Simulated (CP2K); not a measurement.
# InCl2F (SMILES [F][In]([Cl])[Cl]): BLYP-D3(BJ)/DZVP-MOLOPT-SR-GTH (core potential)

Aim: the vertical ionisation energy of InCl2F at BLYP-D3(BJ)/DZVP-MOLOPT-SR-GTH (core potential), from 2 runs. 

The results are computed with CP2K 2026.2.

## (1) The molecule

The species is InCl2F (4 atoms), meant as a singlet with charge 0. SMILES: `[F][In]([Cl])[Cl]`. The coordinates come from a PBE0-D4/def2-TZVP relaxation.

Bond lengths: F1–In2 1.926 Å, In2–Cl3 2.285 Å, In2–Cl4 2.285 Å. Angles: F1–In2–Cl3 117.6°, F1–In2–Cl4 117.6°, Cl3–In2–Cl4 124.8°.

## (2) The energy at BLYP-D3(BJ)/DZVP-MOLOPT-SR-GTH (core potential)

Contents of run.inp:

```
&GLOBAL
    PROJECT_NAME run
    RUN_TYPE ENERGY
    PRINT_LEVEL MEDIUM
&END
&FORCE_EVAL
    METHOD Quickstep
    &DFT
        BASIS_SET_FILE_NAME BASIS_MOLOPT
        POTENTIAL_FILE_NAME GTH_POTENTIALS
        ! Quickstep
        &QS
            METHOD GPW
            EPS_DEFAULT 1.0E-10
        &END
        &MGRID
            CUTOFF 400
            REL_CUTOFF 50
            NGRIDS 4
        &END
        &POISSON
            PERIODIC NONE
            POISSON_SOLVER MULTIPOLE
        &END
        ! SCF settings
        &SCF
            SCF_GUESS ATOMIC
            EPS_SCF 1.0E-06
            MAX_SCF 50
            &OT
                MINIMIZER DIIS
                PRECONDITIONER FULL_ALL
            &END
            &OUTER_SCF
                EPS_SCF 1.0E-06
                MAX_SCF 8
            &END
        &END
        ! functional
        &XC
            &XC_FUNCTIONAL BLYP
            &END
            &VDW_POTENTIAL
                POTENTIAL_TYPE PAIR_POTENTIAL
                &PAIR_POTENTIAL
                    TYPE DFTD3(BJ)
                    PARAMETER_FILE_NAME dftd3.dat
                    REFERENCE_FUNCTIONAL BLYP
                    R_CUTOFF 15
                &END
            &END
        &END
        &PRINT
            &MOMENTS
                PERIODIC F
                REFERENCE COM
                MAX_MOMENT 1
            &END
            &MO_CUBES
                NLUMO 5
                NHOMO -1
                WRITE_CUBE F
            &END
            &HIRSHFELD OFF
            &END
        &END
    &END
    &SUBSYS
        &CELL
            ABC 9.6 9.9 10.2
            PERIODIC NONE
        &END
        &COORD
            F      5.128150     6.412700     6.708950
            In     4.916350     5.429800     5.065650
            Cl     6.097450     3.487300     4.834250
            Cl     3.502550     6.292300     3.491050
        &END
        &KIND F
            BASIS_SET DZVP-MOLOPT-SR-GTH-q7
            POTENTIAL GTH-BLYP-q7
        &END
        &KIND In
            BASIS_SET DZVP-MOLOPT-SR-GTH-q13
            POTENTIAL GTH-BLYP-q13
        &END
        &KIND Cl
            BASIS_SET DZVP-MOLOPT-SR-GTH-q7
            POTENTIAL GTH-BLYP-q7
        &END
    &END
&END
```

On the command line:

```sh
$ OMP_NUM_THREADS=1 cp2k.psmp -i run.inp > run.out 2>&1
```

Output:

```text
CP2K| version string:                                       CP2K version 2026.2
[...]
 GLOBAL| Method name                                                        CP2K
[...]
 GLOBAL| Run type                                                         ENERGY
[...]
 DFT| Spin restricted Kohn-Sham (RKS) calculation                            RKS
 DFT| Multiplicity                                                             1
[...]
 DFT| Charge                                                                   0
[...]
 FUNCTIONAL| BECKE88:
 FUNCTIONAL| LYP:
[...]
 QS| Method:                                                                 GPW
[...]
 QS| Density cutoff [a.u.]:                                                200.0
[...]
 QS| Relative density cutoff [a.u.]:                                        25.0
[...]
                             - Atoms:                                          4
[...]
                             - Spherical basis functions:                     64
[...]
 Number of electrons:                                                         34
[...]
     1 OT DIIS     0.15E+00    0.7     0.22232404      -108.0844305678 -1.08E+02
[...]
    10 OT DIIS     0.15E+00    0.7     0.00000034      -110.3201041592 -2.67E-10
  *** SCF run converged in    10 steps ***
[...]
  Overlap energy of the core charge distribution:               0.00000000961081
  Self energy of the core charge distribution:               -222.01860123186694
  Core Hamiltonian energy:                                     62.00800476774108
  Hartree energy:                                              67.50707617953393
  Exchange-correlation energy:                                -17.80885303644258
  Dispersion energy:                                           -0.00773084778768
  Total energy:                                              -110.32010415921138
[...]
                     Mulliken Population Analysis
 #  Atom  Element  Kind  Atomic population                           Net charge
       1     F        1          7.405450                             -0.405450
       2     In       2         12.290504                              0.709496
       3     Cl       3          7.151399                             -0.151399
       4     Cl       3          7.152648                             -0.152648
 # Total charge                             34.000000                  0.000000
[...]
  Dipole moment [Debye]
    X= -0.1176891E+00 Y= -0.6028940E+00 Z= -0.9963188E+00  Total=      1.1704628
[...]
 HOMO - LUMO gap [eV] :    4.171927
 ENERGY| Total FORCE_EVAL ( QS ) energy [hartree]           -110.320104159211382
[...]
```

Run time: 44 s. Hardware: 1 thread of Arm Neoverse V2, shared host; peak memory 0.78 GiB.

## (3) The doublet cation, same level

Contents of mol.inp:

```
&GLOBAL
  PROJECT_NAME mol
  RUN_TYPE ENERGY
  PRINT_LEVEL MEDIUM
&END

&FORCE_EVAL
  METHOD Quickstep
  &DFT
    BASIS_SET_FILE_NAME BASIS_MOLOPT
    POTENTIAL_FILE_NAME GTH_POTENTIALS
    CHARGE 1
    MULTIPLICITY 2
    UNRESTRICTED_KOHN_SHAM T
    &QS
      METHOD GPW
      EPS_DEFAULT 1.0E-10
    &END
    &MGRID
      CUTOFF 400
      REL_CUTOFF 50
      NGRIDS 4
    &END
    &POISSON
      PERIODIC NONE
      POISSON_SOLVER MULTIPOLE
    &END
    &SCF
      SCF_GUESS ATOMIC
      EPS_SCF 1.0E-06
      MAX_SCF 30
      &OT
        MINIMIZER CG
        PRECONDITIONER FULL_SINGLE_INVERSE
      &END
      &OUTER_SCF
        EPS_SCF 1.0E-06
        MAX_SCF 5
      &END
    &END
    &XC
      &XC_FUNCTIONAL BLYP
      &END
      &VDW_POTENTIAL
        POTENTIAL_TYPE PAIR_POTENTIAL
        &PAIR_POTENTIAL
          TYPE DFTD3(BJ)
          PARAMETER_FILE_NAME dftd3.dat
          REFERENCE_FUNCTIONAL BLYP
          R_CUTOFF 15
        &END
      &END
    &END
    &PRINT
      &MOMENTS
        PERIODIC F
        REFERENCE COM
        MAX_MOMENT 1
      &END
      &MO_CUBES
        NLUMO 1
        NHOMO -1
        WRITE_CUBE F
      &END
      &HIRSHFELD OFF
      &END
    &END
  &END
  &SUBSYS
    &CELL
      ABC 9.6 9.9 10.2
      PERIODIC NONE
    &END
    &COORD
      SCALED T
      F    0.53418229   0.64774747   0.65774020
      In   0.51211979   0.54846465   0.49663235
      Cl   0.63515104   0.35225253   0.47394608
      Cl   0.36484896   0.63558586   0.34225980
    &END
    &KIND F
      BASIS_SET DZVP-MOLOPT-SR-GTH-q7
      POTENTIAL GTH-BLYP-q7
    &END
    &KIND In
      BASIS_SET DZVP-MOLOPT-SR-GTH-q13
      POTENTIAL GTH-BLYP-q13
    &END
    &KIND Cl
      BASIS_SET DZVP-MOLOPT-SR-GTH-q7
      POTENTIAL GTH-BLYP-q7
    &END
  &END
&END
```

On the command line:

```sh
$ OMP_NUM_THREADS=1 cp2k.psmp -i mol.inp > mol.out 2>&1
```

Output:

```text
CP2K| version string:                                       CP2K version 2026.2
[...]
 GLOBAL| Method name                                                        CP2K
[...]
 GLOBAL| Run type                                                         ENERGY
[...]
 DFT| Spin unrestricted (spin-polarized) Kohn-Sham calculation               UKS
 DFT| Multiplicity                                                             2
[...]
 DFT| Charge                                                                   1
[...]
 FUNCTIONAL| BECKE88:
 FUNCTIONAL| LYP:
[...]
 QS| Method:                                                                 GPW
[...]
 QS| Density cutoff [a.u.]:                                                200.0
[...]
 QS| Relative density cutoff [a.u.]:                                        25.0
[...]
                             - Atoms:                                          4
[...]
                             - Spherical basis functions:                     64
[...]
 Number of electrons:                                                         17
[...]
     1 OT CG       0.80E-01    1.4     0.08946992      -107.4090607215 -1.07E+02
[...]
    20 OT CG       0.18E+00    1.4     0.00000083      -109.9128754255 -4.40E-10
  *** SCF run converged in    20 steps ***
[...]
  Overlap energy of the core charge distribution:               0.00000000961081
  Self energy of the core charge distribution:               -222.01860123186694
  Core Hamiltonian energy:                                     61.67388947730404
  Hartree energy:                                              67.91203916422951
  Exchange-correlation energy:                                -17.47247199695516
  Dispersion energy:                                           -0.00773084781947
  Total energy:                                              -109.91287542549722
[...]
                     Mulliken Population Analysis
 #  Atom  Element  Kind  Atomic population (alpha,beta) Net charge  Spin moment
       1     F        1         3.691224     3.595266    -0.286490     0.095958
       2     In       2         6.026258     6.047812     0.925930    -0.021554
       3     Cl       3         3.641475     3.178046     0.180479     0.463429
       4     Cl       3         3.641043     3.178876     0.180081     0.462167
 # Total charge and spin       17.000000    16.000000     1.000000     1.000000
[...]
  Dipole moment [Debye]
    X= -0.3252146E+00 Y= -0.1559313E+01 Z= -0.2590914E+01  Total=      3.0413911
[...]
 HOMO - LUMO gap [eV] :    0.018218
 ENERGY| Total FORCE_EVAL ( QS ) energy [hartree]           -109.912875425497219
[...]
```

It took 2.9 min on 1 thread of Arm Neoverse V2, shared host; peak memory 0.99 GiB.

## (4) Outcome

Level: BLYP-D3(BJ)/DZVP-MOLOPT-SR-GTH (core potential).

| quantity | value |
| --- | --- |
| singlet InCl2F: total energy | -110.32010 Eh |
| singlet InCl2F: dipole moment | 1.17 D |
| singlet InCl2F: HOMO energy | -7.96 eV |
| singlet InCl2F: LUMO energy | -3.79 eV |
| singlet InCl2F: HOMO–LUMO gap | 4.17 eV |
| singlet InCl2F: dispersion energy | -20.30 kJ/mol |
| doublet cation: total energy | -109.91288 Eh |
| doublet cation: HOMO energy (highest over α and β) | -14.15 eV |
| doublet cation: LUMO energy (lowest over α and β) | -14.13 eV |
| doublet cation: dispersion energy | -20.30 kJ/mol |
| doublet cation: ⟨S²⟩ | 0.752 |
| vertical ionisation energy (to the doublet cation) | 11.081 eV |

In words: The vertical ionisation energy comes to 11.08 eV (1069 kJ/mol). −ε(HOMO) before ionisation, 7.96 eV, is 3.12 eV below this ionisation energy.
